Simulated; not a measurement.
# CHBOS2: single point in a Gaussian basis, by script

A script is to give a single point in a Gaussian basis; the system is CHBOS2. SMILES: O=C1SB1S.

Computed with the Python package of the program. Level of theory: Hartree-Fock/def2-SVPD.

### Step 1. The system

Bond lengths: O1–C2 1.252 Å, C2–S3 1.766 Å, C2–B4 1.618 Å, S3–B4 1.749 Å, B4–S5 1.931 Å, S5–H6 1.432 Å. Angles: O1–C2–S3 147.5°, O1–C2–B4 150.4°, S3–C2–B4 62.1°, C2–S3–B4 54.8°, C2–B4–S3 63.1°, C2–B4–S5 152.3°, S3–B4–S5 144.6°, B4–S5–H6 92.2°.

No structure file is read: the coordinates are typed or built in the script.

### Step 2. Script

energy_chbos2.py

```python
# -*- coding: utf-8 -*-
"""Electronic structure of the CHBOS2 molecule."""

import sys

import dft as az
import numpy as np

GEOMETRY = """
O     2.44230    0.13290    0.47770
C     1.28820   -0.33390    0.34780
S     0.17660   -1.66770    0.66960
B    -0.20910   -0.23510   -0.25660
S    -1.60210    0.68030   -1.23100
H    -2.05380    1.35950   -0.05380
"""

geometry = az.Crystal.molecule()
for line in GEOMETRY.strip().splitlines():
    symbol, *xyz = line.split()
    geometry = geometry.atom(symbol, [float(v) for v in xyz])

calculation = (
    geometry.calculation()
    .basis(gaussian="def2-SVPD")
    .functional("hf")
    .forces()
)
try:
    summary = calculation.run(threads=1).report
except az.DftError as error:
    sys.exit(f"{type(error).__name__}: {error}")

print("reference energy %16.6f eV" % summary["reference_energy_ev"])
print("total energy     %16.6f eV" % summary["free_energy_ev"])
print("occupied orbitals outside the frozen core (up, down):", summary["n_occupied"], " frozen:", summary["n_frozen"], " virtual:", summary["n_virtual"])

state = summary["mean_field"]["state"]
print(f"mean field: {state['energy']['hartree']:.7f} Ha, <S^2> = {abs(state['spin_squared']):.4f}, stability: {state.get('stability', {}).get('kind')}")

symbols = [site.symbol for site in geometry.cartesian_sites]
forces = np.array(summary["forces_ev_ang"])
print("largest force", round(float(np.linalg.norm(forces, axis=1).max()), 4), "eV/A, rms", round(float(np.sqrt((forces ** 2).mean())), 4))

charges = summary["charge_distribution"]
print("dipole moment", round(4.803205 * float(np.linalg.norm(charges["dipole_moment_e_ang"])), 3), "D")
print("Mulliken:", [(s, round(q, 3)) for s, q in zip(symbols, charges["mulliken_charges_e"])])
```

### Step 3. Running it

Run with:

```sh
> python energy_chbos2.py
```

What it wrote:

```text
reference energy    -25379.489848 eV
total energy        -25379.489848 eV
occupied orbitals outside the frozen core (up, down): [26, 26]  frozen: 0  virtual: [99, 99]
mean field: -932.6790491 Ha, <S^2> = 0.0000, stability: minimum
largest force 6.8369 eV/A, rms 2.3111
dipole moment 3.377 D
Mulliken: [('O', -0.747), ('C', 0.486), ('S', -0.444), ('B', 1.159), ('S', -0.692), ('H', 0.239)]
```

Run time: 2.7 s. Hardware: 1 thread of AMD EPYC 9B14 (Zen 4), shared host; peak memory 0.33 GiB.

### Step 4. The run's own record

From the engine's report, whether the script printed it or not:

```
             item         value
SCF cycles in all            15
         orbitals           125
total energy (eV)  -25379.48985
```

### Step 5. Again, from the shell

Run from a file, the same calculation prints its log.

input.yaml

```yaml
crystal:
  periodic: [false, false, false]
  atoms:
    - { symbol: O, position_ang: [2.4423, 0.1329, 0.4777] }
    - { symbol: C, position_ang: [1.2882, -0.3339, 0.3478] }
    - { symbol: S, position_ang: [0.1766, -1.6677, 0.6696] }
    - { symbol: B, position_ang: [-0.2091, -0.2351, -0.2566] }
    - { symbol: S, position_ang: [-1.6021, 0.6803, -1.231] }
    - { symbol: H, position_ang: [-2.0538, 1.3595, -0.0538] }
basis:
  gaussian: { orbitals: def2-SVPD }
hamiltonian:
  xc: hf
output:
  forces: true
```

Run with:

```sh
> dft run input.yaml --threads 1 --pin off --max-ram 4096MiB --backend cpu --events-out ev --progress --plain --runs-dir out
```

What it wrote, shortened:

```text
Warning: RAYON_NUM_THREADS=1 ignored (pool sized by the plan → 1); use --threads N
[...]
Functional definition: HF
[...]
1195 factors; integrals over basis functions are off by at most 8.6e-4 eV
[...]
mean field -25379.48984785 eV, -932.6790490723 hartree, gradient 3.0e-5 eV, S^2 0.000000; 0 other end points of the search recorded, 0 dependent functions left out
[...]
reference -25379.48984785 eV, -932.6790490723 hartree; 26, 26 occupied and 99, 99 virtual orbitals, 1195 factors
Total energy: -25379.48984785 eV, -932.6790490723 hartree
Atom 0 at     2.442300     0.132900     0.477700 Å, force    -5.974194    -3.323566    -0.079822 eV/Å
Atom 1 at     1.288200    -0.333900     0.347800 Å, force     3.555044     4.184392    -1.380525 eV/Å
Atom 2 at     0.176600    -1.667700     0.669600 Å, force     0.300398    -1.332562     0.805858 eV/Å
Atom 3 at    -0.209100    -0.235100    -0.256600 Å, force     0.854531     1.366229    -0.232557 eV/Å
Atom 4 at    -1.602100     0.680300    -1.231000 Å, force     0.587559     0.105123     2.676459 eV/Å
Atom 5 at    -2.053800     1.359500    -0.053800 Å, force     0.676661    -0.999615    -1.789412 eV/Å
Dipole moment:    -0.670633    -0.195205     0.080556 e Å
```

Wall time 2.2 s (1 thread of AMD EPYC 9B14 (Zen 4), shared host); peak memory 0.26 GiB.

Script and command line differ by 0.000 meV in the energy.

### Step 6. Summary of results

| quantity | value |
| --- | --- |
| total energy | -25379.4898 eV |
| largest force | 6.837 eV/Å |
| dipole moment | 3.38 D |

**Reading.** Forces reach 6.84 eV/Å, so the atoms aren't at rest. Caveats:
- The geometry is a force-field or estimated start, not a minimum of this method, and the basis set is short of its limit.
- Mulliken charges are unreliable in a basis with diffuse functions.
